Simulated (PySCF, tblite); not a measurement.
**C5H10B2F2Si: geometry, infrared bands and NMR shifts**

What infrared bands and NMR shifts should C5H10B2F2Si (`CB(C)[SiH2]CC#CB(F)F`) show?

The runs use tblite 0.8.0 and PySCF 2.14.0, with density-fitted response routines of our own; the level of theory stands in each step. All values are computed, except where a source is named. Atoms are numbered from 0 throughout.

## 1. Starting geometry

20 atoms, charge 0, multiplicity 1; geometry from: force field or distance geometry start.

Bonds of the start (Å): C0–B1 1.56, B1–C2 1.58, B1–Si3 1.93, Si3–C4 1.86, C4–C5 1.47, C5–C6 1.23, C6–B7 1.54, B7–F8 1.45, B7–F9 1.44, C0–H10 1.14, C0–H11 1.11, C0–H12 1.12, C2–H13 1.11, C2–H14 1.11, C2–H15 1.12, Si3–H16 1.45, Si3–H17 1.49, C4–H18 1.10, C4–H19 1.13.

## 2. Optimising the geometry with GFN2-xTB

The job: settings as JSON, then the geometry in Å.

```
{"job": {"kind": "relax", "xc": "GFN2-xTB", "basis": "xTB"}, "charge": 0, "multiplicity": 1}
C     -2.663400     1.111200    -1.155600
B     -1.847100     0.031100    -0.371200
C     -2.334200    -0.336700     1.091000
Si    -0.205600    -0.622400    -1.140600
C      0.916200    -1.164500     0.244000
C      2.213500    -0.490600     0.137800
C      3.311000     0.067300     0.075600
B      4.680300     0.777800     0.015000
F      5.781600     0.160200     0.720600
F      4.775700     2.187300    -0.258600
H     -3.505800     0.541900    -1.664000
H     -1.994800     1.571700    -1.905400
H     -3.103200     1.865400    -0.453100
H     -3.021200     0.467600     1.415600
H     -1.483700    -0.369100     1.807600
H     -2.844000    -1.327100     1.141800
H      0.367600     0.453500    -1.921800
H     -0.482600    -1.785100    -2.029400
H      1.024400    -2.259900     0.223900
H      0.410100    -0.869000     1.204400
```

Command:

```sh
$ OMP_NUM_THREADS=1 python probes_run.py task.json out
```

The driver reads the jobs from task.json and runs them one after another.

What it wrote:

```text
step      E/eV     max force
  0    -800.95512    3.314
  1    -801.43898    2.279
  2    -801.43942    6.147
  3    -801.82539    1.201
  4    -801.86683    0.459
  5    -801.91427    0.448
  6    -801.93133    0.428
  7    -801.95787    0.411
  8    -801.96992    0.362
  9    -801.98858    0.289
 10    -801.99818    0.268
 11    -802.00414    0.213
 12    -802.00773    0.145
 13    -802.01146    0.147
 14    -802.01457    0.135
 15    -802.01698    0.126
 16    -802.01912    0.112
 17    -802.02149    0.153
 18    -802.02420    0.184
 19    -802.02691    0.166
 20    -802.02937    0.183
 21    -802.03211    0.186
 22    -802.03532    0.199
 23    -802.03843    0.224
 24    -802.04095    0.177
 25    -802.04284    0.133
 26    -802.04432    0.162
 27    -802.04577    0.162
 28    -802.04703    0.121
 29    -802.04783    0.076
 30    -802.04838    0.063
 31    -802.04881    0.070
 32    -802.04920    0.069
 33    -802.04959    0.055
 34    -802.04998    0.049
 35    -802.05044    0.076
 36    -802.05100    0.081
 37    -802.05154    0.056
 38    -802.05199    0.047
 39    -802.05234    0.043
 40    -802.05259    0.040
 41    -802.05277    0.032
 42    -802.05292    0.024
 43    -802.05308    0.037
 44    -802.05332    0.057
 45    -802.05365    0.065
 46    -802.05401    0.047
 47    -802.05432    0.045
 48    -802.05461    0.046
 49    -802.05499    0.058
 50    -802.05553    0.070
 51    -802.05616    0.060
 52    -802.05676    0.065
 53    -802.05735    0.057
 54    -802.05803    0.073
 55    -802.05877    0.075
 56    -802.05941    0.055
 57    -802.05993    0.059
 58    -802.06042    0.075
 59    -802.06106    0.133
 60    -802.06221    0.108
 61    -802.06542    0.093
 62    -802.06646    0.098
 63    -802.06753    0.063
 64    -802.06819    0.138
 65    -802.06926    0.138
 66    -802.07027    0.065
 67    -802.07103    0.066
 68    -802.07164    0.077
 69    -802.07253    0.106
 70    -802.07430    0.141
 71    -802.07630    0.102
 72    -802.07750    0.128
 73    -802.07740    0.160
 74    -802.07884    0.095
 75    -802.07951    0.087
 76    -802.08088    0.107
 77    -802.08160    0.085
 78    -802.08262    0.102
 79    -802.08289    0.199
 80    -802.08412    0.072
 81    -802.08478    0.068
 82    -802.08637    0.065
 83    -802.08731    0.100
 84    -802.08861    0.085
 85    -802.08945    0.072
 86    -802.08989    0.115
 87    -802.09060    0.056
 88    -802.09128    0.050
 89    -802.09245    0.059
 90    -802.09299    0.065
 91    -802.09363    0.073
 92    -802.09413    0.053
 93    -802.09456    0.041
 94    -802.09486    0.082
 95    -802.09521    0.036
 96    -802.09562    0.033
 97    -802.09625    0.032
 98    -802.09656    0.045
 99    -802.09716    0.054
100    -802.09776    0.053
101    -802.09848    0.052
102    -802.09897    0.037
103    -802.09920    0.028
104    -802.09932    0.023
105    -802.09944    0.029
106    -802.09963    0.028
107    -802.09984    0.067
108    -802.09993    0.131
109    -802.10011    0.044
110    -802.10026    0.048
111    -802.10039    0.054
112    -802.10049    0.036
113    -802.10057    0.021
114    -802.10065    0.029
115    -802.10076    0.038
116    -802.10090    0.036
117    -802.10109    0.031
118    -802.10130    0.059
119    -802.10147    0.046
120    -802.10168    0.050
121    -802.10187    0.039
122    -802.10209    0.030
123    -802.10238    0.046
124    -802.10273    0.046
125    -802.10293    0.024
126    -802.10306    0.018
127    -802.10316    0.023
128    -802.10329    0.030
129    -802.10344    0.024
130    -802.10357    0.018
131    -802.10364    0.020
132    -802.10370    0.021
133    -802.10380    0.023
134    -802.10393    0.024
135    -802.10407    0.027
136    -802.10420    0.026
137    -802.10432    0.023
138    -802.10449    0.026
139    -802.10473    0.032
140    -802.10506    0.050
141    -802.10536    0.038
142    -802.10574    0.053
143    -802.10616    0.049
144    -802.10713    0.062
145    -802.10775    0.084
146    -802.10898    0.104
147    -802.10983    0.060
148    -802.11060    0.059
149    -802.11086    0.066
150    -802.11133    0.044
151    -802.11165    0.041
152    -802.11225    0.040
153    -802.11257    0.046
154    -802.11280    0.043
155    -802.11301    0.079
156    -802.11331    0.052
157    -802.11380    0.051
158    -802.11458    0.070
159    -802.11506    0.056
160    -802.11558    0.053
161    -802.11617    0.057
162    -802.11709    0.069
163    -802.11834    0.130
164    -802.11880    0.164
165    -802.12005    0.114
166    -802.12101    0.120
167    -802.12288    0.088
168    -802.12557    0.125
169    -802.12810    0.130
170    -802.11750    0.629
171    -802.12988    0.577
172    -802.12904    0.474
173    -802.13326    0.135
174    -802.13468    0.190
175    -802.13692    0.203
176    -802.14113    0.122
177    -802.14426    0.243
178    -802.14841    0.208
179    -802.15224    0.234
180    -802.15562    0.253
181    -802.16447    0.310
182    -802.16900    0.240
183    -802.17211    0.172
184    -802.17532    0.175
185    -802.17847    0.213
186    -802.18128    0.178
187    -802.18283    0.102
188    -802.18423    0.111
189    -802.18524    0.089
190    -802.18631    0.114
191    -802.18711    0.079
192    -802.18793    0.075
193    -802.18851    0.046
194    -802.18900    0.043
195    -802.18928    0.047
196    -802.18954    0.042
197    -802.18996    0.036
198    -802.19018    0.036
199    -802.19032    0.021
200    -802.19040    0.034
201    -802.19048    0.023
202    -802.19055    0.023
203    -802.19063    0.024
204    -802.19072    0.023
205    -802.19085    0.024
206    -802.19099    0.023
207    -802.19111    0.019
208    -802.19120    0.026
209    -802.19129    0.031
210    -802.19141    0.035
211    -802.19152    0.035
212    -802.19164    0.029
213    -802.19177    0.030
214    -802.19193    0.030
215    -802.19214    0.038
216    -802.19233    0.038
217    -802.19251    0.027
218    -802.19264    0.028
219    -802.19278    0.022
220    -802.19290    0.020
221    -802.19303    0.021
222    -802.19312    0.026
223    -802.19320    0.021
224    -802.19328    0.026
225    -802.19336    0.022
226    -802.19344    0.017
227    -802.19351    0.017
228    -802.19357    0.015
229    -802.19363    0.017
230    -802.19368    0.020
231    -802.19374    0.025
232    -802.19381    0.029
233    -802.19389    0.025
234    -802.19397    0.021
235    -802.19408    0.018
236    -802.19418    0.022
237    -802.19429    0.019
238    -802.19439    0.029
239    -802.19449    0.026
240    -802.19456    0.021
241    -802.19466    0.023
242    -802.19474    0.029
243    -802.19491    0.040
244    -802.19509    0.042
245    -802.19530    0.043
246    -802.19551    0.038
247    -802.19573    0.047
248    -802.19598    0.049
249    -802.19627    0.049
250    -802.19660    0.059
251    -802.19690    0.075
252    -802.19742    0.088
253    -802.19781    0.089
254    -802.19757    0.169
255    -802.19864    0.051
256    -802.19899    0.046
257    -802.19887    0.189
258    -802.20001    0.027
259    -802.20036    0.031
260    -802.19723    0.294
261    -802.20084    0.036
262    -802.20116    0.041
263    -802.19409    0.430
264    -802.20173    0.028
265    -802.20210    0.032
266    -802.19767    0.304
267    -802.20265    0.025
268    -802.20298    0.024
269    -802.20195    0.209
270    -802.20343    0.028
271    -802.20364    0.029
272    -802.20375    0.098
273    -802.20401    0.039
274    -802.20413    0.032
275    -802.20457    0.035
276    -802.20471    0.023
277    -802.20481    0.024
278    -802.20497    0.035
279    -802.20515    0.042
280    -802.20535    0.032
281    -802.20555    0.026
282    -802.20569    0.024
283    -802.20586    0.028
284    -802.20598    0.022
285    -802.20606    0.028
286    -802.20615    0.022
287    -802.20622    0.022
288    -802.20626    0.014
289    -802.20629    0.024
290    -802.20632    0.017
291    -802.20635    0.009
```

Step by step: (not every step is listed)

```csv
step,energy from step 0 (eV),largest force (eV/Å)
0,0.0000,3.3137
1,-0.4839,2.2788
2,-0.4843,6.1475
3,-0.8703,1.2008
4,-0.9117,0.4592
5,-0.9592,0.4482
6,-0.9762,0.4282
7,-1.0027,0.4108
8,-1.0148,0.3622
35,-1.0953,0.0757
62,-1.1113,0.0976
89,-1.1373,0.0587
116,-1.1458,0.0364
143,-1.1510,0.0493
170,-1.1624,0.6293
197,-1.2348,0.0361
224,-1.2382,0.0256
251,-1.2418,0.0748
278,-1.2499,0.0346
286,-1.2510,0.0218
287,-1.2511,0.0220
288,-1.2511,0.0140
289,-1.2512,0.0244
290,-1.2512,0.0170
291,-1.2512,0.0088
```

Distances of close pairs at the start and the end, largest changes first:

```csv
bond,before (Å),after (Å),change (Å)
B7–F8,1.446,1.324,-0.122
B7–F9,1.439,1.327,-0.112
Si3–C4,1.863,1.948,+0.085
C6–B7,1.544,1.497,-0.047
C0–H10,1.137,1.090,-0.047
C4–C5,1.466,1.422,-0.044
B1–Si3,1.927,1.968,+0.041
C4–H19,1.125,1.090,-0.035
```

The next job starts from the end point, and lists it.

## 3. Infrared spectrum with GFN2-xTB

The job: settings as JSON, then the geometry in Å.

```
{"job": {"kind": "ir", "xc": "GFN2-xTB", "basis": "xTB"}, "charge": 0, "multiplicity": 1}
C     -1.506025     1.520387    -1.168861
B     -1.374235     0.209312    -0.308677
C     -1.587938     0.279948     1.247784
Si    -0.786475    -1.463906    -1.161955
C      0.835813    -2.051779    -0.258865
C      1.661588    -0.922971    -0.001103
C      2.293432     0.090337     0.203142
B      3.067685     1.339150     0.487153
F      4.006798     1.818136    -0.314628
F      2.852072     2.080960     1.566035
H     -2.150284     1.376172    -2.036361
H     -0.527176     1.775861    -1.579236
H     -1.867425     2.391744    -0.626708
H     -1.936447    -0.644400     1.705776
H     -2.239118     1.088059     1.575815
H     -0.606712     0.484063     1.685669
H     -0.409698    -1.404349    -2.587658
H     -1.661416    -2.650368    -1.062000
H      1.366453    -2.778799    -0.871490
H      0.563959    -2.526881     0.683740
```

What it wrote:

```text
mode    cm-1     km/mol
  1      -9.9      0.66
  2      21.0      0.41
  3      25.9      0.32
  4      31.6      2.83
  5      54.4      0.20
  6      85.1      0.32
  7     110.5      0.40
  8     111.7      1.75
  9     170.5      0.30
 10     196.0      1.69
 11     278.4      1.15
 12     289.3      1.88
 13     313.3      3.09
 14     364.2     17.52
 15     412.7     17.57
 16     446.0      8.57
 17     457.9     27.35
 18     526.4    117.42
 19     534.2      5.58
 20     571.0      1.47
 21     637.7     40.72
 22     666.2      0.77
 23     680.4     21.92
 24     692.5    212.95
 25     759.8    138.91
 26     816.4    142.80
 27     825.4    155.30
 28     855.8     36.10
 29     882.0      1.74
 30    1056.9    284.32
 31    1092.0     12.16
 32    1111.9     62.18
 33    1124.5     86.69
 34    1138.9    211.60
 35    1223.5    402.16
 36    1353.0    352.63
 37    1377.3     52.84
 38    1386.1     22.88
 39    1428.2      6.97
 40    1469.7      3.80
 41    1479.0      5.69
 42    1487.3      1.36
 43    1498.1      1.45
 44    2150.5    465.10
 45    2174.9    267.06
 46    2292.4    624.25
 47    2968.4      9.87
 48    2978.0     22.42
 49    2983.5     19.15
 50    2994.1     21.40
 51    3007.7     18.40
 52    3016.8     27.02
 53    3025.3     11.24
 54    3030.3     50.63
```

Which atoms move in the most intense modes:

```csv
cm⁻¹,km/mol,atoms
692,212.9,"H17 30 %, Si3 22 %, C4 20 %, H19 11 %"
1057,284.3,"C4 24 %, B7 17 %, C6 17 %, H18 12 %"
1139,211.6,"H19 38 %, H18 32 %, C4 25 %"
1224,402.2,"B7 72 %, F9 14 %, F8 13 %"
1353,352.6,"B7 54 %, C5 13 %, C6 13 %"
2150,465.1,"H17 79 %, H16 17 %"
2175,267.1,"H16 80 %, H17 18 %"
2292,624.2,"C5 52 %, C6 47 %"
```

## 4. Shielding tensors: PBE0/pcSseg-1

The job, as its differences from that of step 3:

```diff
@@ -1,2 +1,2 @@
-{"job": {"kind": "ir", "xc": "GFN2-xTB", "basis": "xTB"}, "charge": 0, "multiplicity": 1}
+{"job": {"kind": "nmr", "xc": "PBE0", "basis": "pcSseg-1"}, "charge": 0, "multiplicity": 1}
 C     -1.506025     1.520387    -1.168861
```

With the program's defaults for keys left out, this is: GIAO PBE0/pcSseg-1 NMR shielding, non-relativistic, gas phase.

What it wrote:

```text
coarse grid: 17600 points
cycle   1  E = -734.6421185148  dE =  9.916e-01  |g| = 7.737e-01  |ddm| = 4.461e+00
cycle   2  E = -734.5918707763  dE =  5.025e-02  |g| = 9.790e-01  |ddm| = 1.152e+00
cycle   3  E = -734.7603829874  dE = -1.685e-01  |g| = 1.039e-01  |ddm| = 6.171e-01
cycle   4  E = -734.7620615718  dE = -1.679e-03  |g| = 5.821e-02  |ddm| = 1.284e-01
cycle   5  E = -734.7628008296  dE = -7.393e-04  |g| = 2.544e-02  |ddm| = 5.658e-02
cycle   6  E = -734.7629448203  dE = -1.440e-04  |g| = 2.709e-03  |ddm| = 1.852e-02
cycle   7  E = -734.7629467989  dE = -1.979e-06  |g| = 6.861e-04  |ddm| = 4.736e-03
final grid: 167312 points
cycle   8  E = -734.8268972949  dE = -6.324e-05  |g| = 8.536e-03  |ddm| = 3.819e-02
cycle   9  E = -734.8268925400  dE =  4.755e-06  |g| = 9.556e-03  |ddm| = 1.570e-02
cycle  10  E = -734.8269151914  dE = -2.265e-05  |g| = 1.250e-03  |ddm| = 8.429e-03
cycle  11  E = -734.8269155305  dE = -3.391e-07  |g| = 4.946e-04  |ddm| = 1.265e-03
cycle  12  E = -734.8269155908  dE = -6.035e-08  |g| = 7.384e-05  |ddm| = 4.129e-04
cycle  13  E = -734.8269155920  dE = -1.143e-09  |g| = 3.003e-05  |ddm| = 9.859e-05
cycle  14  E = -734.8269155922  dE = -1.671e-10  |g| = 5.696e-06  |ddm| = 2.585e-05
converged SCF energy = -734.8269155922

GIAO shielding tensors (ppm)
atom      isotropic    diamagn.    paramagn.     s11        s22        s33       span
  0 C      159.220     254.184     -94.964    125.800    173.256    178.605     52.805
  1 B       -7.362     195.801    -203.163    -77.556    -76.600    132.071    209.627
  2 C      163.138     255.423     -92.285    133.712    172.122    183.581     49.870
  3 Si     424.105     881.851    -457.746    381.104    441.080    450.130     69.027
  4 C      185.545     257.960     -72.415    175.964    177.436    203.234     27.271
  5 C       66.210     270.604    -204.394    -47.595     -7.840    254.064    301.659
  6 C      107.821     262.426    -154.605     21.223     43.176    259.064    237.841
  7 B       84.639     197.673    -113.035     71.674     87.164     95.077     23.403
  8 F      247.542     465.985    -218.443     71.345    304.302    366.980    295.635
  9 F      245.878     471.049    -225.170     69.019    304.187    364.429    295.409
 10 H       30.042      30.096      -0.054     26.011     29.182     34.933      8.922
 11 H       30.379      33.279      -2.901     27.753     28.721     34.662      6.909
 12 H       29.964      32.141      -2.177     26.775     29.096     34.020      7.246
 13 H       29.788      32.240      -2.452     25.730     29.726     33.908      8.178
 14 H       29.894      31.685      -1.791     26.140     28.880     34.663      8.523
 15 H       30.260      34.541      -4.281     26.489     28.813     35.477      8.988
 16 H       27.636      29.947      -2.312     24.618     25.957     32.331      7.712
 17 H       27.508      29.363      -1.855     24.460     25.493     32.571      8.111
 18 H       29.743      27.412       2.331     24.737     27.454     37.038     12.301
 19 H       29.705      31.151      -1.446     25.516     27.667     35.932     10.416
```

It took 90 s on 1 thread of Arm Neoverse N1, shared host; peak memory 1.1 GiB.

The references, computed at this level on geometries of the same kind, shield at (ppm): 1H TMS 31.72, 13C TMS 186.9, 29Si TMS 349.2, 19F CFCl3 170.9, 11B BF3·OEt2 100.1. Their shielding less the atom's gives the shift. The references are single molecules in the gas phase, so shifts against H2O, NH3, PH3, H3PO4 or CFCl3 are not on the usual liquid scales and can be off by tens of ppm. Atoms listed in one row are averaged.

```csv
atoms,environment,σ (ppm),δ (ppm),δ scaled to CDCl3
C5,alkyne carbon,66.2,120.7,115.9
C6,alkyne carbon,107.8,79.1,75.3
"C0, C2",methyl carbon bonded to B,161.2,25.7,23.2
C4,propargylic sp3 CH2 bonded to Si,185.5,1.4,-0.6
"H16, H17","hydrogen on a silicon bonded to C, B",27.57,4.15,–
"H18, H19",hydrogen on a propargylic sp3 CH2 bonded to Si,29.72,1.99,1.98
"H10, H11, H12, H13, H14, H15",hydrogen on a methyl carbon bonded to B,30.05,1.66,1.67
B1,"boron bonded to 2 C, Si",-7.4,107.4,–
B7,"boron bonded to C, 2 F",84.6,15.4,–
Si3,"silicon bonded to C, B, 2 H",424.1,-74.9,–
"F8, F9",fluorine bonded to B,246.7,-75.8,–
```

The scaled column applies a straight-line fit of computed shieldings to shifts measured in CDCl3, and one for carbons that bear F (root-mean-square error 0.16 ppm for H, 1.9 ppm for C).

The run also stored atomic charges by several schemes (e):

```csv
atoms,Mulliken,IAO,Hirshfeld,ESP fit
"C0, C2",-0.50,-0.56,-0.19,-0.66
B1,0.10,0.09,0.14,0.57
Si3,0.54,0.60,0.28,0.19
C4,-0.45,-0.53,-0.13,-0.33
C5,-0.03,0.05,0.01,0.14
C6,-0.31,-0.28,-0.16,-0.57
B7,0.65,0.70,0.30,0.91
"F8, F9",-0.29,-0.32,-0.15,-0.33
```

Mayer bond orders: C0–B1 1.06, B1–C2 1.07, B1–Si3 0.92, Si3–C4 0.81, C4–C5 1.16, C5–C6 2.50, C6–B7 1.09, B7–F8 1.14, B7–F9 1.12.

## 5. Results

```
                                                                 quantity                       value
                                strongest single infrared mode (GFN2-xTB)       2292 cm⁻¹, 624 km/mol
                                             zero-point energy (GFN2-xTB)               86.7 kcal/mol
  13C shifts against TMS (PBE0/pcSseg-1, means over atoms taken as alike)  120.7, 79.1, 25.7, 1.4 ppm
   1H shifts against TMS (PBE0/pcSseg-1, means over atoms taken as alike)        4.15, 1.99, 1.66 ppm
                              11B shifts against BF3·OEt2 (PBE0/pcSseg-1)             107.4, 15.4 ppm
                                  29Si shifts against TMS (PBE0/pcSseg-1)                   -74.9 ppm
19F shifts against CFCl3 (PBE0/pcSseg-1, means over atoms taken as alike)                   -75.8 ppm
```

What this shows: Over 291 steps the energy fell by 1.251 eV; of the close pairs, B7–F8 changed most, 1.446 to 1.324 Å. The lowest mode is slightly imaginary (10i cm⁻¹), a soft motion within the noise of the Hessian, so the minimum is not strictly shown. The strongest single mode, at 2292 cm⁻¹, moves mainly C5 and C6. Unscaled tight-binding wavenumbers are off by several per cent, some by more. Its intensities can rank the bands wrongly.
